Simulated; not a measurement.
# BCl₂H₃NSi, SMILES [NH][SiH2]B(Cl)Cl: a comparison of dispersion corrections

Computed with the DFT code, driven from Python.

Run as a notebook:

**Cell 1**
```python
import dft as az
```

**Cell 2**
```python
geometry = (
    az.Crystal.molecule()
    .atom("N", [-1.5108, 1.1227, 0.3715])
    .atom("Si", [-0.6425, -0.2293, -0.4148])
    .atom("B", [1.2473, -0.1204, 0.0091])
    .atom("Cl", [2.0719, -1.5041, 0.9038])
    .atom("Cl", [2.2132, 1.3739, -0.47])
    .atom("H", [-1.3776, 1.0087, 1.4012])
    .atom("H", [-1.1821, -1.508, 0.071])
    .atom("H", [-0.8194, -0.1435, -1.8719])
)
```

**Cell 3**
```python
model = (
    geometry.calculation()
    .basis(gaussian="def2-SVP")
    .spin("collinear", total=1)
)
for name in ["b3lyp", "revpbe"]:
    for correction in ("d3bj", "d4"):
        r = model.functional(name, dispersion=correction).run(threads=1, pin="off").report
        print(f"{name:8s} {correction:5s} total {r['free_energy_ev']:.5f} eV, of which dispersion {1000 * r['dispersion']['energy']['ev']:.2f} meV")
```
Output:
```text
b3lyp    d3bj  total -35127.92244 eV, of which dispersion -419.45 meV
b3lyp    d4    total -35127.87656 eV, of which dispersion -373.56 meV
revpbe   d3bj  total -35119.82851 eV, of which dispersion -530.90 meV
revpbe   d4    total -35119.90744 eV, of which dispersion -609.82 meV
```

Total energies depend on the basis set; only differences at equal settings carry meaning. The geometry is a force-field or estimated start, not a minimum of this method, and the basis set is short of its limit. D4 holds the three-body term, and d3bj doesn't. The species is open-shell (spin multiplicity 2). b3lyp holds the VWN-RPA fit, as in Gaussian; the form of ORCA and Turbomole is b3lyp5. Wall time of the script: 33 s on 1 thread of Arm Neoverse V1, with other jobs on the host, peak memory 0.34 GiB.

(Lines on the test bed's own set-up are left out of the output.)
